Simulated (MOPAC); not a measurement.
# MNDOD run of SiH4S3 (SMILES S[SiH](S)S)

What is the adiabatic ionisation energy of SiH4S3 at MNDOD? 

The results are computed with MOPAC 23.2.5.

3 further runs of the same task are left out: 3 set aside as unsound or not needed.

## 1. The molecule

The species is SiH4S3 (8 atoms), meant as a singlet with charge 0. As SMILES, `S[SiH](S)S`. All atoms were displaced at random from a relaxed shape. The run starts from this shape.

Bond lengths: S1–Si2 2.142 Å, Si2–S3 2.123 Å, Si2–S4 2.108 Å, S1–H5 1.330 Å, Si2–H6 1.501 Å, S3–H7 1.345 Å, S4–H8 1.334 Å. Angles: S1–Si2–S3 103.1°, S1–Si2–S4 106.9°, S3–Si2–S4 117.5°, S1–Si2–H6 114.4°, S3–Si2–H6 107.0°, S4–Si2–H6 108.2°, Si2–S1–H5 92.4°, Si2–S3–H7 94.3°, Si2–S4–H8 95.1°.

## 2. A structure relaxation at MNDOD

calc.mop

```
CYCLES=300 GNORM=0.05 CHARGE=0 EF DISP GRADIENTS PRECISE MNDOD THREADS=1 AUX(PRECISION=6)
H4S3Si

S     -0.548932 +1     1.776702 +1    -1.246335 +1
Si     0.098944 +1     0.168375 +1     0.010749 +1
S      2.043603 +1    -0.263971 +1    -0.724509 +1
S     -1.357249 +1    -1.349060 +1    -0.137373 +1
H     -1.823801 +1     1.602661 +1    -0.908495 +1
H      0.248938 +1     0.533600 +1     1.459123 +1
H      2.522409 +1    -0.640018 +1     0.474393 +1
H     -1.042847 +1    -1.928642 +1     1.022145 +1
```

Command:

```sh
mopac calc.mop
```

calc.out:

```text
MOPAC v23.2.5
MNDOD CALCULATION RESULTS
[...]
 *  GNORM      - EXIT WHEN GRADIENT NORM DROPS BELOW 0.050
[...]
           Empirical Formula: H4 S3 Si  =     8 atoms
      MOLECULAR POINT GROUP   :   C1
[...]
 CYCLE:     1 TIME:   0.012 TIME LEFT:  2.00D  GRAD.:    71.971 HEAT: -51.63662
[...]
 CYCLE:    85 TIME:   0.012 TIME LEFT:  2.00D  GRAD.:     0.018 HEAT: -61.30746
[...]
     SCF FIELD WAS ACHIEVED
[...]
                              SUM =        -61.30746 KCAL/MOL = FINAL HEAT OF FORMATION
          TOTAL ENERGY            =       -711.50688 EV
          ELECTRONIC ENERGY       =      -2070.55265 EV
          CORE-CORE REPULSION     =       1359.04578 EV
          COSMO AREA              =        142.77 SQUARE ANGSTROMS
          COSMO VOLUME            =        138.99 CUBIC ANGSTROMS
          GRADIENT NORM           =          0.01799          =       0.00636 PER ATOM
          IONIZATION POTENTIAL    =         10.153624 EV
          HOMO LUMO ENERGIES (EV) =        -10.154  0.465
          NO. OF FILLED LEVELS    =         13
          MOLECULAR WEIGHT        =        128.2971         POINT GROUP:  C3
[...]
                             CARTESIAN COORDINATES
   1    S       -0.519065274     1.737475367    -1.245863227
   2   Si        0.056938598     0.186886051     0.018795306
   3    S        1.941052371    -0.490306145    -0.553037768
   4    S       -1.307979493    -1.375489957    -0.158510269
   5    H       -1.645374892     2.270602701    -0.750252903
   6    H        0.095350609     0.651794832     1.377607634
   7    H        2.826402218     0.473925682    -0.261684701
   8    H       -1.017886922    -2.279627329     0.788488942
           Empirical Formula: H4 S3 Si  =     8 atoms
      MOLECULAR POINT GROUP   :   C3
[...]
              NET ATOMIC CHARGES AND DIPOLE CONTRIBUTIONS
  ATOM NO.   TYPE          CHARGE      No. of ELECS.   s-Pop       p-Pop       d-Pop
    1          S          -0.074437        6.0744     1.70340     4.33417     0.03687
    2         Si           0.261301        3.7387     1.08167     2.18434     0.47269
    3          S          -0.074451        6.0745     1.70341     4.33417     0.03687
    4          S          -0.074446        6.0744     1.70339     4.33418     0.03687
    5          H           0.049605        0.9504     0.95040
    6          H          -0.186790        1.1868     1.18679
    7          H           0.049609        0.9504     0.95039
    8          H           0.049609        0.9504     0.95039
 DIPOLE           X         Y         Z       TOTAL
 POINT-CHG.    -0.016    -0.194    -0.566     0.598
 HYBRID         0.055     0.667     1.949     2.061
 SUM            0.039     0.473     1.383     1.462
[...]
 * JOB ENDED NORMALLY *
[...]
```

It took 0.73 s on 1 thread of Intel Xeon Platinum 8375C at 2.90GHz (Ice Lake), shared host.

Steps, from the record of the run:

```tsv
step	energy from the first frame kept (eV)	largest force (eV/Å)
0	0.0000	1.6312
4	-0.2590	0.6906
8	-0.3434	0.3301
12	-0.3597	0.0758
16	-0.3628	0.0477
20	-0.3634	0.0264
24	-0.3645	0.0242
28	-0.3650	0.0170
32	-0.3652	0.0190
36	-0.3661	0.0457
40	-0.3670	0.0572
44	-0.3717	0.1730
48	-0.3746	0.1425
52	-0.3859	0.1894
56	-0.3949	0.0662
60	-0.4073	0.1628
64	-0.4172	0.2809
68	-0.4192	0.0324
72	-0.4192	0.0123
76	-0.4193	0.0167
80	-0.4194	0.0025
84	-0.4194	0.0005
```

After the run. Bond lengths: S1–Si2 2.082 Å, Si2–S3 2.082 Å, Si2–S4 2.082 Å, S1–H5 1.341 Å, Si2–H6 1.437 Å, S3–H7 1.341 Å, S4–H8 1.341 Å. Angles: S1–Si2–S3 109.0°, S1–Si2–S4 109.0°, S3–Si2–S4 109.0°, S1–Si2–H6 109.9°, S3–Si2–H6 109.9°, S4–Si2–H6 109.9°, Si2–S1–H5 107.7°, Si2–S3–H7 107.7°, Si2–S4–H8 107.7°.

## 3. The doublet cation: a geometry optimisation at MNDOD

h4s3si.mop

```
MNDOD GNORM=0.05 CYCLES=300 CHARGE=1 DISP UHF AUX(PRECISION=9) THREADS=1
job H4S3Si

S -0.519065 1 1.737475 1 -1.245863 1
Si 0.056939 1 0.186886 1 0.018795 1
S 1.941052 1 -0.490306 1 -0.553038 1
S -1.307979 1 -1.375490 1 -0.158510 1
H -1.645375 1 2.270603 1 -0.750253 1
H 0.095351 1 0.651795 1 1.377608 1
H 2.826402 1 0.473926 1 -0.261685 1
H -1.017887 1 -2.279627 1 0.788489 1
```

Command:

```sh
mopac h4s3si.mop
```

h4s3si.out:

```text
MOPAC v23.2.5
MNDOD CALCULATION RESULTS
[...]
 *  GNORM      - EXIT WHEN GRADIENT NORM DROPS BELOW 0.050
[...]
           Empirical Formula: H4 S3 Si  =     8 atoms
      MOLECULAR POINT GROUP   :   C3
[...]
 CYCLE:     1 TIME:   0.020 TIME LEFT:  2.00D  GRAD.:    19.095 HEAT:  167.7034
[...]
 CYCLE:    84 TIME:   0.008 TIME LEFT:  2.00D  GRAD.:     0.028 HEAT:  153.2843
[...]
     SCF FIELD WAS ACHIEVED
[...]
                              SUM =        153.28428 KCAL/MOL = FINAL HEAT OF FORMATION
          TOTAL ENERGY            =       -702.20148 EV
          ELECTRONIC ENERGY       =      -2066.55423 EV
          CORE-CORE REPULSION     =       1364.35275 EV
          COSMO AREA              =        142.73 SQUARE ANGSTROMS
          COSMO VOLUME            =        139.13 CUBIC ANGSTROMS
          GRADIENT NORM           =          0.02790          =       0.00986 PER ATOM
          IONIZATION POTENTIAL    =         14.622193 EV
          ALPHA SOMO LUMO (EV)    =        -14.630 -4.962
          BETA  SOMO LUMO (EV)    =        -14.622 -8.633
          NO. OF ALPHA ELECTRONS  =         13
          NO. OF BETA  ELECTRONS  =         12
          MOLECULAR WEIGHT        =        128.2971         POINT GROUP:  C1
[...]
                             CARTESIAN COORDINATES
   1    S       -0.584273901     1.779327139    -1.305618553
   2   Si        0.031031002     0.348895525     0.013310666
   3    S        1.856480412    -0.405718379    -0.675885875
   4    S       -1.081664958    -1.475891089    -0.142571713
   5    H       -1.635676899     2.386252005    -0.727641860
   6    H        0.066652056     0.696682450     1.400844402
   7    H        2.489906282    -0.851875914     0.421451122
   8    H       -0.957271408    -2.116427878     1.028434105
           Empirical Formula: H4 S3 Si  =     8 atoms
      MOLECULAR POINT GROUP   :   C1
[...]
              NET ATOMIC CHARGES AND DIPOLE CONTRIBUTIONS
  ATOM NO.   TYPE          CHARGE      No. of ELECS.   s-Pop       p-Pop       d-Pop
    1          S           0.168312        5.8317     1.69834     4.09657     0.03678
    2         Si          -0.056690        4.0567     1.14628     2.43722     0.47319
    3          S           0.362488        5.6375     1.71331     3.88402     0.04019
    4          S           0.486627        5.5134     1.72046     3.75345     0.03946
    5          H           0.067822        0.9322     0.93218
    6          H          -0.088443        1.0884     1.08844
    7          H           0.040618        0.9594     0.95938
    8          H           0.019265        0.9807     0.98074
 DIPOLE           X         Y         Z       TOTAL
 POINT-CHG.    -0.201    -2.942    -0.769     3.047
 HYBRID        -0.287     0.378     3.084     3.120
 SUM           -0.488    -2.564     2.316     3.489
[...]
                    (S**2)  =    0.765207
[...]
 * JOB ENDED NORMALLY *
[...]
```

Run time: 0.91 s. Hardware: 1 thread of Intel Xeon Platinum 8375C at 2.90GHz (Ice Lake), shared host.

The path in brief:

```tsv
step	energy from the first frame kept (eV)	largest force (eV/Å)
0	0.0000	0.6068
4	-0.3920	1.1028
8	-0.4444	0.3345
12	-0.4711	0.1937
16	-0.4780	0.1072
20	-0.5001	0.3153
24	-0.5237	0.1529
28	-0.5549	0.2422
32	-0.5847	0.1095
36	-0.6027	0.3006
40	-0.6115	0.0643
44	-0.6153	0.0549
48	-0.6179	0.0407
52	-0.6198	0.1254
56	-0.6214	0.0347
60	-0.6225	0.0325
64	-0.6226	0.0281
68	-0.6248	0.0399
72	-0.6251	0.0247
76	-0.6252	0.0066
80	-0.6253	0.0027
83	-0.6253	0.0006
```

After the run. Bond lengths: S1–Si2 2.041 Å, Si2–S3 2.092 Å, Si2–S4 2.143 Å, S1–H5 1.345 Å, Si2–H6 1.431 Å, S3–H7 1.343 Å, S4–H8 1.341 Å. Angles: S1–Si2–S3 107.6°, S1–Si2–S4 113.2°, S3–Si2–S4 97.0°, S1–Si2–H6 117.6°, S3–Si2–H6 112.7°, S4–Si2–H6 106.9°, Si2–S1–H5 105.9°, Si2–S3–H7 105.2°, Si2–S4–H8 107.2°.

## 4. Summary of results

At MNDOD:

| quantity | value |
| --- | --- |
| run 1, MNDOD: total energy at the end | -26.14740 Eh |
| run 1, MNDOD: dipole moment | 1.46 D |
| run 1, MNDOD: HOMO energy | -10.15 eV |
| run 1, MNDOD: LUMO energy | 0.47 eV |
| run 1, MNDOD: HOMO–LUMO gap | 10.62 eV |
| run 1, MNDOD: heat of formation | -61.3 kcal/mol |
| doublet cation: total energy at the end | -25.80543 Eh |
| doublet cation: HOMO energy (over α and β) | -14.62 eV |
| doublet cation: LUMO energy (over α and β) | -8.63 eV |
| doublet cation: heat of formation | 153.3 kcal/mol |
| doublet cation: ⟨S²⟩ | 0.765 |
| adiabatic ionisation energy (to the doublet cation, no zero-point term) | 9.306 eV |

In words: The adiabatic ionisation energy (to the doublet cation, no zero-point term) is 9.31 eV (898 kJ/mol). The optimisation (run 1, MNDOD) took 84 steps and changed the energy by -0.419 eV. The optimisation (doublet cation) took 83 steps and changed the energy by -0.625 eV.
